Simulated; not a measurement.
**Pd: a surface, (111), 1 layers**

What do the surfaces of Pd (111), 1 layers cost, and how tightly do they hold an electron? Methods of the runs shown: PAW. Its runs: bulk cell relaxed (PAW); bulk in the slab's orientation (PAW); the reference run (PAW); vacuum of 7 Å (PAW); field of 0.2 V/Å along the normal (PAW).

Computed with an electronic-structure code (DFT, PBE, PAW with the program's default frozen-core files, scalar-relativistic, unless a step's input says otherwise).

1 further run of the same task is left out (it didn't finish).

### 1 The starting structure

The structure is cubic, space group Fm-3m (No. 225). The conventional cell has a = 3.947 Å, b = 3.947 Å, c = 3.947 Å, α = 90.00°, β = 90.00°, γ = 90.00°. Pd (site symmetry m-3m) is surrounded by 12 Pd at 2.79 Å.

Coordinates:

```xyz
1
Lattice="0.0000 1.9735 1.9735 1.9735 0.0000 1.9735 1.9735 1.9735 0.0000" Properties=species:S:1:pos:R:3 pbc="T T T"
Pd    0.0000    0.0000    0.0000
```

### 2 Bulk cell relaxed, PAW

Input file input.yaml:

```yaml
crystal:
  lattice:
    - [0.0, 1.9734833199, 1.9734833199]
    - [1.9734833199, 0.0, 1.9734833199]
    - [1.9734833199, 1.9734833199, 0.0]
  atoms:
    - { symbol: Pd, position: [0.0, 0.0, 0.0] }
kpoints:
  mp_grid: { grid: [19, 19, 19] }
scf:
  occupations: { method: fermi_dirac, width: 0.08 }
hamiltonian:
  xc: pbe
  pseudopotentials: { kind: paw }
output:
  forces: true
  stress: true
relax:
  f_tol: 0.005
  max_steps: 40
  cell: {}
```

Started as:

```
dft run input.yaml --threads 1 --pin off --max-ram 3584MiB --backend cpu --events-out ev --progress --plain --runs-dir out
```

The program printed:

```text
Engine: dft
Pseudopotentials: kind: paw
Pseudopotential: Pd, paw, valence charge 18, recommended cutoff 420 eV (normal)
Functional definition: PBE
  parameter kappa = 0.804
  parameter beta = 0.06672455060314922
  exchange = pbe_x(kappa = kappa, mu = beta*pi^2/3)
  correlation = pbe_c(beta = beta)
Crystal: 1 atoms, lattice volume = 15.372 Å³
Basis set: ecut = 420 eV, 307 PW (Γ), exchange–correlation on 40×40×40 points (8 copies of the dense FFT grid, shifted against one another)
Bands: 13, of which v1, the nominal top of the filled ones, is band 9 counted from 1 (8 counted from 0)
Symmetry: 48 space group operations
Space group: Fm-3m (ITA 225), of the structure as read, at distance tolerance 2.5e-5 Å
k-points: 220 of 6859
Non-local potential: Pd, projectors of the file, l = 0: 2, l = 1: 2, l = 2: 2, l = 3: 1
PAW form: soft (Blöchl's): semilocal exchange-correlation on the pseudo side does not see the compensation charge
PAW one-centre angular grid: Pd, 590 points (default); XC on 64 Gauss nodes
Initial density: superposition of atomic densities (neutral atoms: chi_scale 0, normalization atom), corrected by the library's trained network
Initial wavefunctions: pseudopotential atomic-orbital guess
Functional: x = pbe(κ = 0.804, μ = 0.2195149727645171), c = pbe(β = 0.06672455060314922)
SCF iter   1: F=—  HF=-6972.872247 eV  |F-HF|=—  |Δ(HF+E_count)|=         —  Δρ=3.77e-3  dr2=1.48e-3  ethr=1.77e-3  ⟨swp⟩=5.1  Hψ=16634  notcnv=0
preconditioner: auto → none  [metal: Δε(μ)=0.002 eV  Ē_g=13.916 eV  σ=0.080 eV  W_gap=0.01  n_scr=8 (ndim 8)  ℏωp=29.9 eV  f_vac=0.000  D(μ)=2.27/eV (n_scr^D=26)  sad-step TF]
SCF iter   2: F=—  HF=-6972.872003 eV  |F-HF|=—  |Δ(HF+E_count)|=   2.44e-4  Δρ=1.58e-3  dr2=1.36e-4  ethr=8.23e-6  ⟨swp⟩=1.2  Hψ=4690  notcnv=0
SCF iter   3: F=—  HF=-6972.872103 eV  |F-HF|=—  |Δ(HF+E_count)|=   9.99e-5  Δρ=4.96e-4  dr2=1.86e-5  ethr=7.57e-7  ⟨swp⟩=1.0  Hψ=2860  notcnv=0
SCF iter   4: F=—  HF=-6972.872114 eV  |F-HF|=—  |Δ(HF+E_count)|=   1.08e-5  Δρ=4.93e-5  dr2=1.77e-7  ethr=1.04e-7  ⟨swp⟩=2.4  Hψ=3889  notcnv=0
iter 5 did not close the SCF: its close was put off for the readings that it lacked (scf_convergence_deferred on its scf_iter line)
SCF iter   5: F=-6972.872114 eV  HF=-6972.872114 eV  |F-HF|=1.67e-9  |Δ(HF+E_count)|=   8.89e-8  Δρ=7.73e-6  dr2=4.45e-9  ethr=9.81e-10  ⟨swp⟩=2.6  Hψ=5029  notcnv=0
SCF iter   6: F=-6972.872114 eV  HF=-6972.872114 eV  |F-HF|=7.28e-11  |Δ(HF+E_count)|=  7.74e-10  Δρ=1.64e-6  dr2=1.57e-10  ethr=2.47e-11  ⟨swp⟩=2.0  Hψ=8328  notcnv=0
SCF 1 converged in 6 iterations: F = -6972.872114 eV  dr2 = 1.57e-10
relax step   1: F+E_penalty+E_count = -6972.87211360 eV  Δ(F+E_penalty+E_count) = +0.000e0 eV  max|allowed force component| = 0.000e0 eV/Å  Δτ_max = 0.0000 Å  P = -0.221 GPa  Ω = 15.372 Å³  (6 SCF iters, dr2 threshold 1.00e-7 eV, accepted)
Crystal: 1 atoms, lattice volume = 15.336 Å³
Initial density: handed on by an earlier stage of this run
Initial wavefunctions: those handed on with the density
iter 1 solved again at ethr=3.81e-8 eV; its pass at ethr=3.10e-3 eV (dr2=6.87e-6 eV) is discarded
SCF iter   1: F=—  HF=-6972.872135 eV  |F-HF|=—  |Δ(HF+E_count)|=         —  Δρ=2.41e-4  dr2=8.42e-6  ethr=3.81e-8  ⟨swp⟩=2.1  Hψ=18586  notcnv=0
preconditioner: auto → none  [metal: Δε(μ)=0.004 eV  Ē_g=13.925 eV  σ=0.080 eV  W_gap=0.01  n_scr=8 (ndim 8)  ℏωp=30.0 eV  f_vac=0.000  D(μ)=2.27/eV (n_scr^D=26)]
SCF iter   2: F=—  HF=-6972.872134 eV  |F-HF|=—  |Δ(HF+E_count)|=   8.80e-7  Δρ=1.53e-4  dr2=1.77e-6  ethr=3.81e-8  ⟨swp⟩=2.0  Hψ=3989  notcnv=0
SCF iter   3: F=—  HF=-6972.872134 eV  |F-HF|=—  |Δ(HF+E_count)|=   4.17e-7  Δρ=5.66e-5  dr2=2.50e-7  ethr=9.81e-9  ⟨swp⟩=2.3  Hψ=4253  notcnv=0
SCF iter   4: F=-6972.872134 eV  HF=-6972.872134 eV  |F-HF|=7.58e-10  |Δ(HF+E_count)|=  1.22e-10  Δρ=1.10e-5  dr2=8.88e-9  ethr=5.56e-10  ⟨swp⟩=3.1  Hψ=7841  notcnv=0
SCF 2 converged in 4 iterations: F = -6972.872134 eV  dr2 = 8.88e-9
relax step   2: F+E_penalty+E_count = -6972.87213386 eV  Δ(F+E_penalty+E_count) = -2.026e-5 eV  max|allowed force component| = 0.000e0 eV/Å  Δτ_max = 0.0000 Å  P = +0.171 GPa  Ω = 15.336 Å³  energy of the carried Pulay correction = +1.445e-5 eV  (4 SCF iters, dr2 threshold 1.00e-7 eV, accepted)
Crystal: 1 atoms, lattice volume = 15.352 Å³
iter 1 solved again at ethr=6.08e-9 eV; its pass at ethr=3.10e-3 eV (dr2=1.09e-6 eV) is discarded
SCF iter   1: F=—  HF=-6972.872136 eV  |F-HF|=—  |Δ(HF+E_count)|=         —  Δρ=9.66e-5  dr2=1.40e-6  ethr=6.08e-9  ⟨swp⟩=2.1  Hψ=18629  notcnv=0
preconditioner: auto → none  [metal: Δε(μ)=0.004 eV  Ē_g=13.916 eV  σ=0.080 eV  W_gap=0.01  n_scr=8 (ndim 8)  ℏωp=30.0 eV  f_vac=0.000  D(μ)=2.27/eV (n_scr^D=26)]
SCF iter   2: F=—  HF=-6972.872136 eV  |F-HF|=—  |Δ(HF+E_count)|=   1.43e-7  Δρ=6.12e-5  dr2=3.00e-7  ethr=6.08e-9  ⟨swp⟩=2.0  Hψ=3981  notcnv=0
SCF iter   3: F=-6972.872136 eV  HF=-6972.872136 eV  |F-HF|=3.85e-9  |Δ(HF+E_count)|=   7.62e-8  Δρ=2.18e-5  dr2=3.60e-8  ethr=4.04e-10  ⟨swp⟩=4.0  Hψ=8870  notcnv=0
SCF 3 converged in 3 iterations: F = -6972.872136 eV  dr2 = 3.60e-8
relax step   3: F+E_penalty+E_count = -6972.87213589 eV  Δ(F+E_penalty+E_count) = -2.030e-6 eV  max|allowed force component| = 0.000e0 eV/Å  Δτ_max = 0.0000 Å  P = -0.001 GPa  Ω = 15.352 Å³  energy of the carried Pulay correction = +8.154e-6 eV  (3 SCF iters, dr2 threshold 7.27e-8 eV, accepted)
Initial wavefunctions: pseudopotential atomic-orbital guess (no wavefunctions were taken with the density)
iter 1 solved again at ethr=1.51e-8 eV; its pass at ethr=3.10e-3 eV (dr2=2.72e-6 eV) is discarded
SCF iter   1: F=—  HF=-6972.872126 eV  |F-HF|=—  |Δ(HF+E_count)|=         —  Δρ=2.06e-5  dr2=3.40e-8  ethr=1.51e-8  ⟨swp⟩=2.5  Hψ=23389  notcnv=0
preconditioner: auto → none  [metal: Δε(μ)=0.004 eV  Ē_g=13.915 eV  σ=0.080 eV  W_gap=0.01  n_scr=8 (ndim 8)  ℏωp=30.0 eV  f_vac=0.000  D(μ)=2.28/eV (n_scr^D=26)]
SCF iter   2: F=—  HF=-6972.872127 eV  |F-HF|=—  |Δ(HF+E_count)|=   9.15e-7  Δρ=1.16e-5  dr2=7.18e-9  ethr=1.89e-10  ⟨swp⟩=2.0  Hψ=3842  notcnv=0
SCF iter   3: F=—  HF=-6972.872127 eV  |F-HF|=—  |Δ(HF+E_count)|=   2.05e-9  Δρ=5.25e-6  dr2=4.41e-9  ethr=3.99e-11  ⟨swp⟩=2.2  Hψ=4572  notcnv=0
SCF iter   4: F=-6972.872127 eV  HF=-6972.872127 eV  |F-HF|=2.73e-12  |Δ(HF+E_count)|=  9.48e-10  Δρ=4.43e-7  dr2=6.30e-12  ethr=1.00e-12  ⟨swp⟩=4.6  Hψ=13495  notcnv=0
SCF 4 converged in 4 iterations: F = -6972.872127 eV  dr2 = 6.30e-12
relax step   4: F+E_penalty+E_count = -6972.87212694 eV  Δ(F+E_penalty+E_count) = +8.958e-6 eV  max|allowed force component| = 0.000e0 eV/Å  Δτ_max = 0.0000 Å  P = +0.000 GPa  Ω = 15.352 Å³  stress off target by 3.52e-4 GPa  SCF on the basis re-selected at this cell (its energy is not comparable with the rows above)  (4 SCF iters)
basis re-selected at this cell: Δ(F+E_penalty+E_count) = +8.958e-6 eV, ΔP = +0.002 GPa vs the last step (what re-selecting the basis moved, of the pressure what is left beyond the Pulay correction that the steps carried, after the strain that the cell walked since its last selection, with what the two solves' SCF thresholds leave and, on support functions, any second-order correction that the steps lacked; it is no measure of the basis error at this ecutwfc). This SCF's stress stands 3.52e-4 GPa from its target on what of the cell is left free (relax.cell.stress_tol is 5.00e-2 GPa) and its largest allowed force component is 0.00e0 eV/Å (relax.f_tol is 5.00e-3 eV/Å): within both
SCF converged after 4 iterations
Free energy (F): -6972.872127 eV
Harris-Foulkes:  -6972.872127 eV  (|F-HF|=2.73e-12)
Internal energy: -6972.826127 eV  (E = F + TS)
E sigma→0 (E₀):  -6972.849127 eV
Entropy (-TS):   -0.046000 eV (-46.000 meV/atom)
Fermi energy:    18.802477 eV
--- Per-component energies (eV) ---
  E_band       = -152.546847
  E_kinetic    = 513.126670
  E_local      = -1804.928382  (includes V_loc(G=0)·N_el)
  E_nonlocal   = 217.242159
  E_hartree    = 731.356317
  E_xc         = -168.453941
  E_vxc        = -211.322845  (∫ρ·V_xc dr)
  E_paw        = -3750.214642  (= ΣΔE_a)
  E_vpaw       = -329.377319  (= ΣTr[D̂ρ^β])
  E_aug_tail   = 0.000202  (compensation charges beyond the density's cutoff)
  E_ewald      = -2710.954511
  E_smearing   = -0.046000  (= −TS)
  E_closure    = 0.000000  (closes the sum)
  Σ components = -6972.872127   (vs F -6972.872127, Δ=0.00e0)
--- Forces (eV/Å), atoms counted from 1 ---
  atom   1  Pd     0.00000000    -0.00000000     0.00000000
  max |Σ_I F_I| component: 3.08e-32 eV/Å
--- Stress (GPa, compression-positive) ---
        0.000352      -0.000000      -0.000000
       -0.000000       0.000352      -0.000000
       -0.000000      -0.000000       0.000352
  P = ⅓ Tr σ = 0.0004 GPa (0.004 kbar)
--- Relaxed structure (3 steps of the walk, 3 accepted, 1 SCFs on fresh bases) ---
  F+E_penalty+E_count = -6972.87212694 eV   max|allowed force component| = 0.000e0 eV/Å   (the final SCF, on the basis selected at the relaxed cell)
  cell:  # Å, volume = 15.3516 Å³
    - [3.4259410592271615e-34, 1.9726083347026386, 1.9726083347026386]
    - [1.9726083347026386, 3.566760423026913e-34, 1.9726083347026386]
    - [1.9726083347026386, 1.9726083347026386, 6.234864411345871e-35]
  atoms:
    - { symbol: Pd, position: [0.0, 0.0, 0.0] }
```

Wall time 5 s (1 thread of Intel Xeon Platinum 8488C (Sapphire Rapids), shared host); peak memory 0.38 GiB.

The steps of the relaxation:

| step | energy from step 1 (eV/cell) | largest force component (eV/Å) | pressure (GPa) | volume (Å³) |
| --- | --- | --- | --- | --- |
| 1 | 0.0000 | 0.0000 | -0.22 | 15.37 |
| 2 | 0.0000 | 0.0000 | 0.17 | 15.34 |
| 3 | 0.0000 | 0.0000 | 0.00 | 15.35 |
| 4 | 0.0000 | 0.0000 | 0.00 | 15.35 |

Step 1 is the start. Step 4 repeats the geometry before on a plane-wave basis chosen anew for that cell, so the energy can jump there without any move; the table keeps such jumps.

| input's cell | before | after | change |
| --- | --- | --- | --- |
| a (Å) | 2.791 | 2.790 | -0.0 % |
| b (Å) | 2.791 | 2.790 | -0.0 % |
| c (Å) | 2.791 | 2.790 | -0.0 % |
| volume (Å³/atom) | 15.37 | 15.35 | -0.1 % |

### 3 Bulk in the slab's orientation, PAW

Input file input.yaml:

```yaml
crystal:
  lattice:
    - [0.0, 1.9726083347, -1.9726083347]
    - [-1.9726083347, 0.0, 1.9726083347]
    - [3.9452166694, 3.9452166694, 3.9452166694]
  atoms:
    - { symbol: Pd, position: [0.0, 0.0, 0.0] }
    - { symbol: Pd, position: [0.333333333, 0.666666667, 0.333333333] }
    - { symbol: Pd, position: [0.666666667, 0.333333333, 0.666666667] }
kpoints:
  mp_grid: { grid: [17, 17, 6] }
scf:
  occupations: { method: fermi_dirac, width: 0.08 }
hamiltonian:
  xc: pbe
  pseudopotentials: { kind: paw }
output:
  forces: true
  stress: true
  eigenvalues: true
```

Started as:

```
dft run input.yaml --threads 1 --pin off --max-ram 3584MiB --backend cpu --events-out ev --progress --plain --runs-dir out
```

The program printed:

```text
[... 8 set-up lines as earlier in the session ...]
Crystal: 3 atoms, lattice volume = 46.055 Å³
Basis set: ecut = 420 eV, 911 PW (Γ), exchange–correlation on 40×40×96 points (8 copies of the dense FFT grid, shifted against one another)
Bands: 33, of which v1, the nominal top of the filled ones, is band 27 counted from 1 (26 counted from 0)
Symmetry: 36 space group operations
Space group: Fm-3m (ITA 225), of the structure as read, at distance tolerance 3.6e-5 Å
k-points: 180 of 1734
[... 6 set-up lines as earlier in the session ...]
SCF iter   1: F=—  HF=-20918.615689 eV  |F-HF|=—  |Δ(HF+E_count)|=         —  Δρ=3.63e-3  dr2=3.18e-3  ethr=1.77e-3  ⟨swp⟩=5.4  Hψ=23879  notcnv=0  defer=4
preconditioner: auto → Kerker (q_TF=auto, 2.802 Å⁻¹)  [metal: Δε(μ)=0.000 eV  Ē_g=9.246 eV  σ=0.080 eV  W_gap=0.00  n_scr=24 (ndim 8)  ℏωp=30.0 eV  f_vac=0.000  D(μ)=7.05/eV (n_scr^D=100)]
SCF iter   2: F=—  HF=-20918.615992 eV  |F-HF|=—  |Δ(HF+E_count)|=   3.03e-4  Δρ=1.82e-3  dr2=6.59e-4  ethr=5.88e-6  ⟨swp⟩=1.2  Hψ=7600  notcnv=0  defer=4
SCF iter   3: F=—  HF=-20918.616225 eV  |F-HF|=—  |Δ(HF+E_count)|=   2.32e-4  Δρ=3.32e-4  dr2=3.60e-5  ethr=1.22e-6  ⟨swp⟩=2.3  Hψ=7993  notcnv=0  defer=4
SCF iter   4: F=—  HF=-20918.616235 eV  |F-HF|=—  |Δ(HF+E_count)|=   9.88e-6  Δρ=7.59e-5  dr2=1.63e-6  ethr=6.66e-8  ⟨swp⟩=2.2  Hψ=8162  notcnv=0  defer=4
iter 5 did not close the SCF: its close was put off for the readings that it lacked (scf_convergence_deferred on its scf_iter line)
SCF iter   5: F=-20918.616235 eV  HF=-20918.616235 eV  |F-HF|=2.29e-8  |Δ(HF+E_count)|=   6.11e-7  Δρ=1.46e-5  dr2=6.56e-8  ethr=3.02e-9  ⟨swp⟩=1.9  Hψ=7303  notcnv=0  defer=4
SCF iter   6: F=-20918.616235 eV  HF=-20918.616235 eV  |F-HF|=8.73e-11  |Δ(HF+E_count)|=   2.51e-8  Δρ=3.86e-6  dr2=4.41e-9  ethr=1.21e-10  ⟨swp⟩=3.2  Hψ=19720  notcnv=0
SCF 1 converged in 6 iterations: F = -20918.616235 eV  dr2 = 4.41e-9
SCF converged after 6 iterations
Free energy (F): -20918.616235 eV
Harris-Foulkes:  -20918.616235 eV  (|F-HF|=8.73e-11)
Internal energy: -20918.474397 eV  (E = F + TS)
E sigma→0 (E₀):  -20918.545316 eV
Entropy (-TS):   -0.141838 eV (-47.279 meV/atom)
Fermi energy:    18.786542 eV
--- Per-component energies (eV) ---
  E_band       = -457.996441
  E_kinetic    = 1539.252462
  E_local      = -5414.245584  (includes V_loc(G=0)·N_el)
  E_nonlocal   = 651.641367
  E_hartree    = 2193.676966
  E_xc         = -505.361696
  E_vxc        = -633.969005  (∫ρ·V_xc dr)
  E_paw        = -11250.574986  (= ΣΔE_a)
  E_vpaw       = -988.033258  (= ΣTr[D̂ρ^β])
  E_aug_tail   = 0.000607  (compensation charges beyond the density's cutoff)
  E_ewald      = -8132.863533
  E_smearing   = -0.141838  (= −TS)
  E_closure    = -0.000000  (closes the sum)
  Σ components = -20918.616235   (vs F -20918.616235, Δ=0.00e0)
--- Forces (eV/Å), atoms counted from 1 ---
  atom   1  Pd    -0.00000000     0.00000000     0.00000000
  atom   2  Pd     0.00000000     0.00000000     0.00000000
  atom   3  Pd     0.00000000    -0.00000000    -0.00000000
  max |Σ_I F_I| component: 6.51e-27 eV/Å
--- Stress (GPa, compression-positive) ---
       -0.063226      -0.072939      -0.072939
       -0.072939      -0.063226      -0.072939
       -0.072939      -0.072939      -0.063226
  P = ⅓ Tr σ = -0.0632 GPa (-0.632 kbar)
--- Band table (eV; the first three rows and the last of 180) ---
  k-point 0: bands = ["-65.2339", "-65.1999", "-65.1999", "-31.0331", "-31.0331", "-30.8005", "-30.8005", "-30.8005", "-30.8005", "-30.7653", "-30.7618", "-30.7618", "11.9228", "13.8584", "13.8584", "16.1062", "16.1079", "16.1079", "16.2563", "16.2563", "16.2563", "16.2563", "17.1749", "17.1749", "17.6158", "17.6158", "18.1858", "18.1858", "18.1858", "18.1858", "29.8780", "29.8780", "35.7724"]
  k-point 1: bands = ["-65.2325", "-65.2073", "-65.1939", "-31.0799", "-30.9754", "-30.8074", "-30.8074", "-30.7921", "-30.7921", "-30.7762", "-30.7634", "-30.7634", "12.0317", "13.7340", "13.8401", "16.0688", "16.1450", "16.1450", "16.1588", "16.1588", "16.3347", "16.3522", "16.3522", "17.5982", "17.5982", "17.8886", "17.8886", "18.2844", "18.4696", "18.4696", "27.9700", "31.9071", "35.5737"]
  k-point 2: bands = ["-65.2286", "-65.2152", "-65.1899", "-31.1103", "-30.9137", "-30.8118", "-30.8118", "-30.8075", "-30.7832", "-30.7832", "-30.7679", "-30.7679", "12.3470", "13.3540", "13.7949", "15.9373", "15.9754", "16.0900", "16.0900", "16.2419", "16.2419", "16.3972", "16.3972", "17.5615", "17.5615", "17.6588", "17.6588", "18.6718", "18.6718", "19.3587", "26.4288", "33.9106", "35.2645"]
  k-point 179: bands = ["-65.1790", "-65.1767", "-65.1767", "-31.0547", "-31.0344", "-31.0344", "-30.9586", "-30.9586", "-30.9311", "-30.8726", "-30.8726", "-30.8571", "14.9086", "14.9361", "14.9361", "15.1891", "15.2063", "15.2063", "15.9214", "15.9214", "16.2017", "17.1777", "17.4578", "17.4578", "18.6221", "18.7020", "18.7020", "24.3303", "24.9622", "24.9622", "25.9809", "26.7473", "26.7473"]
```

It took 6.2 s on 1 thread of Intel Xeon Platinum 8488C (Sapphire Rapids), shared host; peak memory 0.49 GiB.

Result: pressure -0.06 GPa; no gap.

### 4 The slab as cut

The slab cell holds 1 atoms: a = 2.790 Å, b = 2.790 Å, c = 16.000 Å, α = 90.00°, β = 90.00°, γ = 120.00°.

(Continued in part 2 of 2.)
